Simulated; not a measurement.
# Mg3C: a trial structure relaxed

Where does Mg3C go from the start given, A15 type (Pm-3n, No. 223)?

Program: an electronic-structure code. Level of theory: DFT PBE, scalar-relativistic, plane waves, PAW. These are calculated values, not measurements.

3 further runs of the same task are left out: 3 set aside as unsound or not needed.

**1. The structure to begin with**

Symmetry: Pm-3n, No. 223, cubic system. Conventional cell: a = 5.087 Å, b = 5.087 Å, c = 5.087 Å, α = 90.00°, β = 90.00°, γ = 90.00°. Mg (site symmetry -4m2) has 2 Mg at 2.54 Å and 4 C at 2.84 Å as nearest neighbours. C (site symmetry m-3) has 12 Mg at 2.84 Å as nearest neighbours.

Structure file:

```
Mg C
1.0
     5.08749    0.00000    0.00000
     0.00000    5.08749    0.00000
     0.00000    0.00000    5.08749
Mg C
6 2
Direct
  0.00000 0.50000 0.25000
  0.00000 0.50000 0.75000
  0.25000 0.00000 0.50000
  0.75000 0.00000 0.50000
  0.50000 0.75000 0.00000
  0.50000 0.25000 0.00000
  0.00000 0.00000 0.00000
  0.50000 0.50000 0.50000
```

**2. Probe: one point at the start**

input.yaml

```yaml
crystal:
  lattice:
    - [5.0874907218, 0.0, 0.0]
    - [0.0, 5.0874907218, 0.0]
    - [0.0, 0.0, 5.0874907218]
  atoms:
    - { symbol: Mg, position: [0.0, 0.5, 0.25] }
    - { symbol: Mg, position: [0.0, 0.5, 0.75] }
    - { symbol: Mg, position: [0.25, 0.0, 0.5] }
    - { symbol: Mg, position: [0.75, 0.0, 0.5] }
    - { symbol: Mg, position: [0.5, 0.75, 0.0] }
    - { symbol: Mg, position: [0.5, 0.25, 0.0] }
    - { symbol: C, position: [0.0, 0.0, 0.0] }
    - { symbol: C, position: [0.5, 0.5, 0.5] }
basis:
  ecutwfc: 420
kpoints:
  mp_grid: { grid: [4, 4, 4] }
hamiltonian:
  xc: pbe
scf:
  occupations: { method: gaussian, width: 0.1 }
  lower_state_search: "off"
output:
  forces: true
  stress: true
  eigenvalues: true
```

Command:

```
$ dft run input.yaml --threads 1 --pin off --max-ram 2560MiB --backend cpu --events-out ev --progress --plain --runs-dir out
```

Output (excerpt; [...] marks lines left out):

```text
Warning: RAYON_NUM_THREADS=1 ignored (pool sized by the plan → 1); use --threads N
[...]
Pseudopotentials: kind: paw
Pseudopotential: Mg, paw, valence charge 10, recommended cutoff 420 eV (normal), Mg.paw
Pseudopotential: C, paw, valence charge 4, recommended cutoff 420 eV (normal), C.paw
Functional definition: PBE
[...]
Crystal: 8 atoms, lattice volume = 131.677 Å³
Basis set: ecut = 420 eV, 2553 PW (Γ), exchange–correlation on 72×72×72 points (8 copies of the dense FFT grid, shifted against one another)
Bands: 42, of which v1, the nominal top of the filled ones, is band 34 counted from 1 (33 counted from 0)
Symmetry: 48 space group operations
Space group: Pm-3n (ITA 223), of the structure as read, at distance tolerance 5.1e-5 Å
k-points: 10 of 64
[...]
SCF iter   1: F=—  HF=-12036.611010 eV  |F-HF|=—  |Δ(HF+E_count)|=         —  Δρ=2.47e-3  dr2=1.61e-2  ethr=1.77e-3  ⟨swp⟩=7.4  Hψ=1900  notcnv=0  defer=1
[...]
SCF iter   6: F=-12036.610215 eV  HF=-12036.610215 eV  |F-HF|=6.00e-11  |Δ(HF+E_count)|=   2.00e-9  Δρ=6.99e-7  dr2=4.40e-10  ethr=4.60e-11  ⟨swp⟩=4.0  Hψ=1367  notcnv=0
[...]
SCF converged after 6 iterations
Free energy (F): -12036.610215 eV
[...]
E sigma→0 (E₀):  -12036.600267 eV
Entropy (-TS):   -0.019896 eV (-2.487 meV/atom)
Fermi energy:    7.284480 eV
[...]
--- Forces (eV/Å), atoms counted from 1 ---
  atom   1  Mg    -0.00000000    -0.00000000     0.00000000
  atom   2  Mg    -0.00000000    -0.00000000     0.00000000
  atom   3  Mg     0.00000000    -0.00000000     0.00000000
  atom   4  Mg     0.00000000     0.00000000     0.00000000
  atom   5  Mg     0.00000000     0.00000000     0.00000000
  atom   6  Mg    -0.00000000     0.00000000     0.00000000
  atom   7  C      0.00000000     0.00000000     0.00000000
  atom   8  C      0.00000000    -0.00000000     0.00000000
[...]
--- Stress (GPa, compression-positive) ---
        1.585558       0.000000      -0.000000
       -0.000000       1.585558      -0.000000
        0.000000       0.000000       1.585558
  P = ⅓ Tr σ = 1.5856 GPa (15.856 kbar)
--- Band table (eV; the first three rows and the last of 10) ---
[...]
```

Run time: 4.6 s. Hardware: 1 thread of Intel Xeon Platinum 8259CL at 2.50GHz (Skylake/Cascade Lake), shared host; peak memory 0.41 GiB.

Read-out: pressure 1.6 GPa, largest force 0.00 eV/Å, gap on this mesh none (metal). By this gap the next run takes a mesh of 8×8×8.

**3. Full relaxation**

input.yaml, as its differences from that of step 2:

```diff
@@ -17,3 +17,3 @@
 kpoints:
-  mp_grid: { grid: [4, 4, 4] }
+  mp_grid: { grid: [8, 8, 8] }
 hamiltonian:
@@ -22,3 +22,2 @@
   occupations: { method: gaussian, width: 0.1 }
-  lower_state_search: "off"
 output:
@@ -27 +26,6 @@
   eigenvalues: true
+relax:
+  adjacent_minimum: "off"
+  f_tol: 0.01
+  max_steps: 80
+  cell: { stress_tol: 0.05 }
```

Command:

```
$ dft run input.yaml --threads 1 --pin off --max-ram 2560MiB --backend cpu --events-out ev --progress --plain --runs-dir out
```

Output:

```text
Warning: RAYON_NUM_THREADS=1 ignored (pool sized by the plan → 1); use --threads N
Engine: dft, x86_64-unknown-linux-gnu
[... 4 set-up lines as earlier in the session ...]
  parameter kappa = 0.804
  parameter beta = 0.06672455060314922
  exchange = pbe_x(kappa = kappa, mu = beta*pi^2/3)
  correlation = pbe_c(beta = beta)
Crystal: 8 atoms, lattice volume = 131.677 Å³
Basis set: ecut = 420 eV, 2553 PW (Γ), exchange–correlation on 72×72×72 points (8 copies of the dense FFT grid, shifted against one another)
Bands: 42, of which v1, the nominal top of the filled ones, is band 34 counted from 1 (33 counted from 0)
[... 2 set-up lines as earlier in the session ...]
k-points: 35 of 512
Non-local potential: Mg, projectors of the file, l = 0: 3, l = 1: 2, l = 2: 1
Non-local potential: C, projectors of the file, l = 0: 2, l = 1: 2, l = 2: 1
PAW form: soft (Blöchl's): semilocal exchange-correlation on the pseudo side does not see the compensation charge
PAW one-centre angular grid: Mg, 110 points (default); XC on 64 Gauss nodes
PAW one-centre angular grid: C, 110 points (default); XC on 64 Gauss nodes
Initial density: superposition of atomic densities (neutral atoms: chi_scale 0, normalization atom), corrected by the library's trained network
Initial wavefunctions: pseudopotential atomic-orbital guess
Functional: x = pbe(κ = 0.804, μ = 0.2195149727645171), c = pbe(β = 0.06672455060314922)
SCF iter   1: F=—  HF=-12036.730722 eV  |F-HF|=—  |Δ(HF+E_count)|=         —  Δρ=2.98e-3  dr2=2.58e-2  ethr=1.77e-3  ⟨swp⟩=7.3  Hψ=6640  notcnv=0  defer=1
preconditioner: auto → Kerker (q_TF=auto, 2.444 Å⁻¹)  [metal: Δε(μ)=0.066 eV  Ē_g=6.618 eV  σ=0.100 eV  W_gap=0.36  n_scr=26 (ndim 8)  ℏωp=14.5 eV  f_vac=0.000  D(μ)=2.69/eV (n_scr^D=18)]
SCF iter   2: F=—  HF=-12036.728233 eV  |F-HF|=—  |Δ(HF+E_count)|=   2.49e-3  Δρ=1.48e-3  dr2=6.47e-3  ethr=3.79e-5  ⟨swp⟩=1.2  Hψ=1787  notcnv=0  defer=2
SCF iter   3: F=—  HF=-12036.727649 eV  |F-HF|=—  |Δ(HF+E_count)|=   5.84e-4  Δρ=3.20e-4  dr2=1.32e-4  ethr=9.52e-6  ⟨swp⟩=1.9  Hψ=1633  notcnv=0  defer=2
SCF iter   4: F=—  HF=-12036.727653 eV  |F-HF|=—  |Δ(HF+E_count)|=   3.72e-6  Δρ=5.89e-5  dr2=3.24e-6  ethr=1.94e-7  ⟨swp⟩=2.5  Hψ=2079  notcnv=0  defer=2
SCF iter   5: F=—  HF=-12036.727593 eV  |F-HF|=—  |Δ(HF+E_count)|=   5.96e-5  Δρ=1.81e-5  dr2=3.53e-7  ethr=4.76e-9  ⟨swp⟩=2.0  Hψ=2564  notcnv=0  defer=2
SCF iter   6: F=-12036.727593 eV  HF=-12036.727593 eV  |F-HF|=2.58e-8  |Δ(HF+E_count)|=   4.18e-8  Δρ=4.40e-6  dr2=4.72e-8  ethr=1.47e-10  ⟨swp⟩=8.5  Hψ=6556  notcnv=0
SCF 1 converged in 6 iterations: F = -12036.727593 eV  dr2 = 4.72e-8
relax step   1: F+E_penalty+E_count = -12036.72759288 eV  Δ(F+E_penalty+E_count) = +0.000e0 eV  max|allowed force component| = 6.303e-17 eV/Å  Δτ_max = 0.0000 Å  P = +1.275 GPa  Ω = 131.677 Å³  (6 SCF iters, dr2 threshold 1.00e-7 eV, accepted)
Crystal: 8 atoms, lattice volume = 135.060 Å³
Basis set: ecut = 420 eV, 2601 PW (Γ), exchange–correlation on 72×72×72 points (8 copies of the dense FFT grid, shifted against one another)
Initial density: handed on by an earlier stage of this run
Initial wavefunctions: those handed on with the density
iter 1 solved again at ethr=1.06e-6 eV; its pass at ethr=3.10e-3 eV (dr2=7.21e-4 eV) is discarded
SCF iter   1: F=—  HF=-12036.738460 eV  |F-HF|=—  |Δ(HF+E_count)|=         —  Δρ=5.99e-4  dr2=7.27e-4  ethr=1.06e-6  ⟨swp⟩=2.1  Hψ=6918  notcnv=0
preconditioner: auto → Kerker (q_TF=auto, 2.433 Å⁻¹)  [metal: Δε(μ)=0.050 eV  Ē_g=6.522 eV  σ=0.100 eV  W_gap=0.27  n_scr=26 (ndim 8)  ℏωp=14.3 eV  f_vac=0.000  D(μ)=2.50/eV (n_scr^D=18)]
SCF iter   2: F=—  HF=-12036.738289 eV  |F-HF|=—  |Δ(HF+E_count)|=   1.71e-4  Δρ=3.34e-4  dr2=2.24e-4  ethr=1.06e-6  ⟨swp⟩=1.6  Hψ=1502  notcnv=0
SCF iter   3: F=—  HF=-12036.738221 eV  |F-HF|=—  |Δ(HF+E_count)|=   6.80e-5  Δρ=7.76e-5  dr2=8.58e-6  ethr=3.30e-7  ⟨swp⟩=2.0  Hψ=1781  notcnv=0
iter 4 did not close the SCF: its close was put off for the readings that it lacked (scf_convergence_deferred on its scf_iter line)
SCF iter   4: F=-12036.738221 eV  HF=-12036.738222 eV  |F-HF|=4.18e-7  |Δ(HF+E_count)|=   3.79e-7  Δρ=1.99e-5  dr2=5.93e-7  ethr=1.26e-8  ⟨swp⟩=1.1  Hψ=1517  notcnv=0
iter 5 did not close the SCF: its close was put off for the readings that it lacked (scf_convergence_deferred on its scf_iter line)
SCF iter   5: F=-12036.738221 eV  HF=-12036.738221 eV  |F-HF|=2.45e-9  |Δ(HF+E_count)|=   2.01e-7  Δρ=4.38e-6  dr2=1.80e-8  ethr=8.71e-10  ⟨swp⟩=2.3  Hψ=2684  notcnv=0
SCF iter   6: F=-12036.738221 eV  HF=-12036.738221 eV  |F-HF|=1.94e-9  |Δ(HF+E_count)|=   1.42e-9  Δρ=9.63e-7  dr2=2.99e-9  ethr=2.65e-11  ⟨swp⟩=2.0  Hψ=4121  notcnv=0
SCF 2 converged in 6 iterations: F = -12036.738221 eV  dr2 = 2.99e-9
relax step   2: F+E_penalty+E_count = -12036.73822135 eV  Δ(F+E_penalty+E_count) = -1.063e-2 eV  max|allowed force component| = 3.565e-16 eV/Å  Δτ_max = 0.0000 Å  P = -0.101 GPa  Ω = 135.060 Å³  energy of the carried Pulay correction = -1.485e-3 eV  (6 SCF iters, dr2 threshold 8.00e-7 eV, accepted)
Crystal: 8 atoms, lattice volume = 134.806 Å³
iter 1 solved again at ethr=1.94e-8 eV; its pass at ethr=3.10e-3 eV (dr2=1.32e-5 eV) is discarded
SCF iter   1: F=—  HF=-12036.738389 eV  |F-HF|=—  |Δ(HF+E_count)|=         —  Δρ=4.45e-5  dr2=4.04e-6  ethr=1.94e-8  ⟨swp⟩=2.0  Hψ=6203  notcnv=0
preconditioner: auto → Kerker (q_TF=auto, 2.434 Å⁻¹)  [metal: Δε(μ)=0.048 eV  Ē_g=6.531 eV  σ=0.100 eV  W_gap=0.25  n_scr=26 (ndim 8)  ℏωp=14.3 eV  f_vac=0.000  D(μ)=2.49/eV (n_scr^D=18)]
SCF iter   2: F=—  HF=-12036.738415 eV  |F-HF|=—  |Δ(HF+E_count)|=   2.59e-5  Δρ=2.40e-5  dr2=1.16e-6  ethr=5.94e-9  ⟨swp⟩=1.9  Hψ=1616  notcnv=0
SCF iter   3: F=—  HF=-12036.738414 eV  |F-HF|=—  |Δ(HF+E_count)|=   3.39e-7  Δρ=5.67e-6  dr2=4.71e-8  ethr=1.71e-9  ⟨swp⟩=2.0  Hψ=1802  notcnv=0
iter 4 did not close the SCF: its close was put off for the readings that it lacked (scf_convergence_deferred on its scf_iter line)
SCF iter   4: F=-12036.738414 eV  HF=-12036.738414 eV  |F-HF|=1.33e-10  |Δ(HF+E_count)|=   2.50e-9  Δρ=8.00e-7  dr2=4.19e-10  ethr=6.92e-11  ⟨swp⟩=2.0  Hψ=2391  notcnv=0
iter 5 did not close the SCF: its close was put off for the readings that it lacked (scf_convergence_deferred on its scf_iter line)
SCF iter   5: F=-12036.738414 eV  HF=-12036.738414 eV  |F-HF|=1.46e-11  |Δ(HF+E_count)|=  1.93e-10  Δρ=1.60e-7  dr2=4.43e-11  ethr=1.00e-12  ⟨swp⟩=2.2  Hψ=2466  notcnv=0
SCF iter   6: F=-12036.738414 eV  HF=-12036.738414 eV  |F-HF|=9.09e-12  |Δ(HF+E_count)|=  1.82e-12  Δρ=5.88e-8  dr2=5.50e-12  ethr=1.00e-12  ⟨swp⟩=1.9  Hψ=3474  notcnv=0
SCF 3 converged in 6 iterations: F = -12036.738414 eV  dr2 = 5.50e-12
relax step   3: F+E_penalty+E_count = -12036.73841420 eV  Δ(F+E_penalty+E_count) = -1.929e-4 eV  max|allowed force component| = 1.191e-16 eV/Å  Δτ_max = 0.0000 Å  P = -0.003 GPa  Ω = 134.806 Å³  energy of the carried Pulay correction = -1.374e-3 eV  (6 SCF iters, dr2 threshold 2.55e-8 eV, accepted)
Initial wavefunctions: pseudopotential atomic-orbital guess (no wavefunctions were taken with the density)
iter 1 solved again at ethr=3.20e-9 eV; its pass at ethr=3.10e-3 eV (dr2=2.18e-6 eV) is discarded
SCF iter   1: F=—  HF=-12036.739885 eV  |F-HF|=—  |Δ(HF+E_count)|=         —  Δρ=8.19e-5  dr2=9.30e-7  ethr=3.20e-9  ⟨swp⟩=3.7  Hψ=11186  notcnv=0
SCF iter   2: F=—  HF=-12036.739935 eV  |F-HF|=—  |Δ(HF+E_count)|=   4.97e-5  Δρ=4.18e-5  dr2=1.68e-7  ethr=1.37e-9  ⟨swp⟩=3.0  Hψ=2694  notcnv=0
SCF iter   3: F=—  HF=-12036.739943 eV  |F-HF|=—  |Δ(HF+E_count)|=   7.77e-6  Δρ=4.57e-6  dr2=3.00e-9  ethr=2.48e-10  ⟨swp⟩=2.0  Hψ=1822  notcnv=0
SCF iter   4: F=—  HF=-12036.739943 eV  |F-HF|=—  |Δ(HF+E_count)|=   6.66e-8  Δρ=4.88e-7  dr2=1.64e-10  ethr=4.41e-12  ⟨swp⟩=2.0  Hψ=2327  notcnv=0
iter 5 did not close the SCF: its close was put off for the readings that it lacked (scf_convergence_deferred on its scf_iter line)
SCF iter   5: F=-12036.739943 eV  HF=-12036.739943 eV  |F-HF|=2.36e-11  |Δ(HF+E_count)|=  6.18e-11  Δρ=1.02e-7  dr2=6.06e-12  ethr=1.00e-12  ⟨swp⟩=1.0  Hψ=1470  notcnv=0
SCF iter   6: F=-12036.739943 eV  HF=-12036.739943 eV  |F-HF|=1.82e-12  |Δ(HF+E_count)|=  2.55e-11  Δρ=2.25e-8  dr2=1.22e-12  ethr=1.00e-12  ⟨swp⟩=3.7  Hψ=4811  notcnv=0
SCF 4 converged in 6 iterations: F = -12036.739943 eV  dr2 = 1.22e-12
relax step   4: F+E_penalty+E_count = -12036.73994293 eV  Δ(F+E_penalty+E_count) = -1.529e-3 eV  max|allowed force component| = 1.080e-16 eV/Å  Δτ_max = 0.0000 Å  P = +0.011 GPa  Ω = 134.806 Å³  stress off target by 1.05e-2 GPa  SCF on the basis re-selected at this cell (its energy is not comparable with the rows above)  (6 SCF iters)
basis re-selected at this cell: Δ(F+E_penalty+E_count) = -1.529e-3 eV, ΔP = +0.014 GPa vs the last step (what re-selecting the basis moved, of the pressure what is left beyond the Pulay correction that the steps carried, after the strain that the cell walked since its last selection, with what the two solves' SCF thresholds leave and, on support functions, any second-order correction that the steps lacked; it is no measure of the basis error at this ecutwfc). This SCF's stress stands 1.05e-2 GPa from its target on what of the cell is left free (relax.cell.stress_tol is 5.00e-2 GPa) and its largest allowed force component is 1.08e-16 eV/Å (relax.f_tol is 1.00e-2 eV/Å): within both
SCF converged after 6 iterations
Free energy (F): -12036.739943 eV
Harris-Foulkes:  -12036.739943 eV  (|F-HF|=1.82e-12)
Internal energy: -12036.727498 eV  (E = F + TS)
E sigma→0 (E₀):  -12036.733720 eV
Entropy (-TS):   -0.012445 eV (-1.556 meV/atom)
Fermi energy:    6.963356 eV
--- Per-component energies (eV) ---
  E_band       = -2059.984982
  E_kinetic    = 606.683833
  E_local      = -9535.071252  (includes V_loc(G=0)·N_el)
  E_nonlocal   = 629.876934
  E_hartree    = 3374.580229
  E_xc         = -264.088231
  E_vxc        = -335.651245  (∫ρ·V_xc dr)
  E_paw        = -1948.510851  (= ΣΔE_a)
  E_vpaw       = -174.983741  (= ΣTr[D̂ρ^β])
  E_aug_tail   = -0.000003  (compensation charges beyond the density's cutoff)
  E_ewald      = -4900.198158
  E_smearing   = -0.012445  (= −TS)
  E_closure    = 0.000000  (closes the sum)
  Σ components = -12036.739943   (vs F -12036.739943, Δ=0.00e0)
--- Forces (eV/Å), atoms counted from 1 ---
  atom   1  Mg     0.00000000    -0.00000000     0.00000000
  atom   2  Mg    -0.00000000     0.00000000     0.00000000
  atom   3  Mg    -0.00000000    -0.00000000    -0.00000000
  atom   4  Mg    -0.00000000     0.00000000     0.00000000
  atom   5  Mg     0.00000000    -0.00000000     0.00000000
  atom   6  Mg    -0.00000000     0.00000000    -0.00000000
  atom   7  C      0.00000000    -0.00000000     0.00000000
  atom   8  C      0.00000000    -0.00000000    -0.00000000
  max |Σ_I F_I| component: 9.57e-17 eV/Å
--- Stress (GPa, compression-positive) ---
        0.010529       0.000000      -0.000000
        0.000000       0.010529       0.000000
       -0.000000       0.000000       0.010529
  P = ⅓ Tr σ = 0.0105 GPa (0.105 kbar)
--- Band table (eV; the first three rows and the last of 35) ---
  k-point 0: bands = ["-69.0798", "-69.0762", "-69.0762", "-69.0592", "-69.0592", "-69.0592", "-35.9424", "-35.9424", "-35.9309", "-35.8280", "-35.8280", "-35.8280", "-35.8024", "-35.8024", "-35.8024", "-35.8011", "-35.8011", "-35.8011", "-35.7939", "-35.7939", "-35.7939", "-35.7775", "-35.7775", "-35.7775", "-3.3443", "-2.0306", "3.5515", "3.5515", "3.5515", "3.5701", "4.7403", "4.7403", "5.7628", "5.7628", "5.7628", "9.6964", "9.6964", "9.6964", "9.8157", "9.8157", "10.3377", "10.3377"]
  k-point 1: bands = ["-69.0795", "-69.0763", "-69.0757", "-69.0599", "-69.0592", "-69.0592", "-35.9422", "-35.9393", "-35.9283", "-35.8277", "-35.8277", "-35.8269", "-35.8040", "-35.8040", "-35.8034", "-35.8008", "-35.7993", "-35.7993", "-35.7943", "-35.7943", "-35.7942", "-35.7836", "-35.7776", "-35.7776", "-3.2900", "-2.0633", "3.1034", "3.3712", "3.6181", "3.6181", "4.8203", "5.3788", "5.6687", "5.6687", "5.9733", "8.7526", "9.3161", "9.3161", "9.9968", "10.1872", "10.4189", "10.6327"]
  k-point 2: bands = ["-69.0789", "-69.0765", "-69.0741", "-69.0618", "-69.0592", "-69.0592", "-35.9415", "-35.9373", "-35.9140", "-35.8272", "-35.8272", "-35.8239", "-35.8067", "-35.8055", "-35.8055", "-35.8005", "-35.8000", "-35.7975", "-35.7975", "-35.7951", "-35.7951", "-35.7950", "-35.7776", "-35.7776", "-3.1341", "-2.1708", "2.5695", "2.9563", "3.8140", "3.8140", "5.0649", "5.3939", "5.3939", "6.3949", "6.4361", "7.8428", "8.9309", "8.9309", "9.7467", "10.4906", "10.6626", "10.6865"]
  k-point 34: bands = ["-69.0683", "-69.0683", "-69.0683", "-69.0683", "-69.0683", "-69.0683", "-35.8596", "-35.8596", "-35.8596", "-35.8596", "-35.8596", "-35.8596", "-35.8208", "-35.8208", "-35.8053", "-35.8053", "-35.8053", "-35.8053", "-35.8053", "-35.8053", "-35.7989", "-35.7989", "-35.7989", "-35.7989", "-2.2735", "-2.2735", "2.7609", "2.7609", "2.7609", "2.7609", "2.7609", "2.7609", "8.7611", "8.7611", "8.7611", "8.7611", "8.7611", "8.7611", "9.8085", "9.8085", "13.3423", "13.3423"]
--- Relaxed structure (3 steps of the walk, 3 accepted, 1 SCFs on fresh bases) ---
  F+E_penalty+E_count = -12036.73994293 eV   max|allowed force component| = 1.080e-16 eV/Å   (the final SCF, on the basis selected at the relaxed cell)
  cell:  # Å, volume = 134.8058 Å³
    - [5.127467453518384, -4.81482486096809e-35, -3.851859888774472e-34]
    - [-1.7654357823549661e-34, 5.127467453518384, -6.419766481290786e-35]
    - [-3.851859888774472e-34, -6.419766481290786e-35, 5.127467453518384]
  atoms:
    - { symbol: Mg, position: [3.3124162646975756e-35, 0.49999999999999994, 0.24999999999999997] }
    - { symbol: Mg, position: [2.981174638227816e-34, 0.49999999999999994, 0.7499999999999999] }
    - { symbol: Mg, position: [0.24999999999999997, -3.9078625218039214e-34, 0.49999999999999994] }
    - { symbol: Mg, position: [0.7499999999999999, -2.2043341571023126e-34, 0.49999999999999994] }
    - { symbol: Mg, position: [0.49999999999999994, 0.7499999999999999, 3.1546821568548324e-36] }
    - { symbol: Mg, position: [0.49999999999999994, 0.24999999999999997, 3.154682156854838e-36] }
    - { symbol: C, position: [-2.9023075843064437e-34, 9.858381740171339e-36, -2.2082775097983816e-35] }
    - { symbol: C, position: [0.49999999999999994, 0.49999999999999994, 0.49999999999999994] }
```

It took 72 s on 1 thread of Intel Xeon Platinum 8259CL at 2.50GHz (Skylake/Cascade Lake), shared host; peak memory 0.51 GiB.

Relaxation path:

| step | energy from step 1 (eV/cell) | largest force component (eV/Å) | pressure (GPa) | volume (Å³) |
| --- | --- | --- | --- | --- |
| 1 | 0.0000 | 0.0000 | 1.28 | 131.68 |
| 2 | -0.0106 | 0.0000 | -0.10 | 135.06 |
| 3 | -0.0108 | 0.0000 | 0.00 | 134.81 |
| 4 | -0.0124 | 0.0000 | 0.01 | 134.81 |

Step 1 is the start. Step 4 repeats the geometry before it on a plane-wave basis chosen anew for that cell, so its energy need not be comparable with the rows above.

|  | before | after | change |
| --- | --- | --- | --- |
| a (Å) | 5.087 | 5.127 | +0.8 % |
| b (Å) | 5.087 | 5.127 | +0.8 % |
| c (Å) | 5.087 | 5.127 | +0.8 % |
| volume (Å³/atom) | 16.46 | 16.85 | +2.4 % |
| shortest distance (Å) | 2.544 | 2.564 | +0.8 % |
| space group (0.01 Å) | Pm-3n | Pm-3n | same |

The run keeps the 48 symmetry operations of the start, so it could not have lowered the symmetry.

**4. Stability test: the unmoved cell on a coarse mesh**

input.yaml

```yaml
crystal:
  lattice:
    - [5.1274674535, 0.0, 0.0]
    - [0.0, 5.1274674535, 0.0]
    - [0.0, 0.0, 5.1274674535]
  atoms:
    - { symbol: Mg, position: [0.0, 0.5, 0.25] }
    - { symbol: Mg, position: [0.0, 0.5, 0.75] }
    - { symbol: Mg, position: [0.25, 1.0, 0.5] }
    - { symbol: Mg, position: [0.75, 1.0, 0.5] }
    - { symbol: Mg, position: [0.5, 0.75, 0.0] }
    - { symbol: Mg, position: [0.5, 0.25, 0.0] }
    - { symbol: C, position: [0.0, 0.0, 1.0] }
    - { symbol: C, position: [0.5, 0.5, 0.5] }
basis:
  ecutwfc: 420
kpoints:
  mp_grid: { grid: [6, 6, 6] }
hamiltonian:
  xc: pbe
scf:
  occupations: { method: gaussian, width: 0.1 }
output:
  forces: true
  stress: true
  eigenvalues: true
```

Command:

```
$ dft run input.yaml --threads 1 --pin off --max-ram 2560MiB --backend cpu --events-out ev --progress --plain --runs-dir out
```

Output (excerpt; [...] marks lines left out):

```text
[...]
SCF converged after 6 iterations
Free energy (F): -12036.787851 eV
[...]
E sigma→0 (E₀):  -12036.785989 eV
Entropy (-TS):   -0.003724 eV (-0.466 meV/atom)
Fermi energy:    6.993672 eV
[...]
--- Forces (eV/Å), atoms counted from 1 ---
  atom   1  Mg     0.00000000     0.00000000     0.00000000
  atom   2  Mg     0.00000000     0.00000000     0.00000000
  atom   3  Mg    -0.00000000    -0.00000000     0.00000000
  atom   4  Mg    -0.00000000     0.00000000     0.00000000
  atom   5  Mg     0.00000000    -0.00000000     0.00000000
  atom   6  Mg    -0.00000000     0.00000000     0.00000000
  atom   7  C      0.00000000     0.00000000     0.00000000
  atom   8  C      0.00000000    -0.00000000     0.00000000
[...]
--- Stress (GPa, compression-positive) ---
        0.002708      -0.000000       0.000000
        0.000000       0.002708       0.000000
        0.000000       0.000000       0.002708
  P = ⅓ Tr σ = 0.0027 GPa (0.027 kbar)
--- Band table (eV; the first three rows and the last of 20) ---
[...]
```

It took 6.1 s on 1 thread of Intel Xeon Platinum 8259CL at 2.50GHz (Skylake/Cascade Lake), shared host; peak memory 0.44 GiB.

(Part 1 of 2 ends here.)
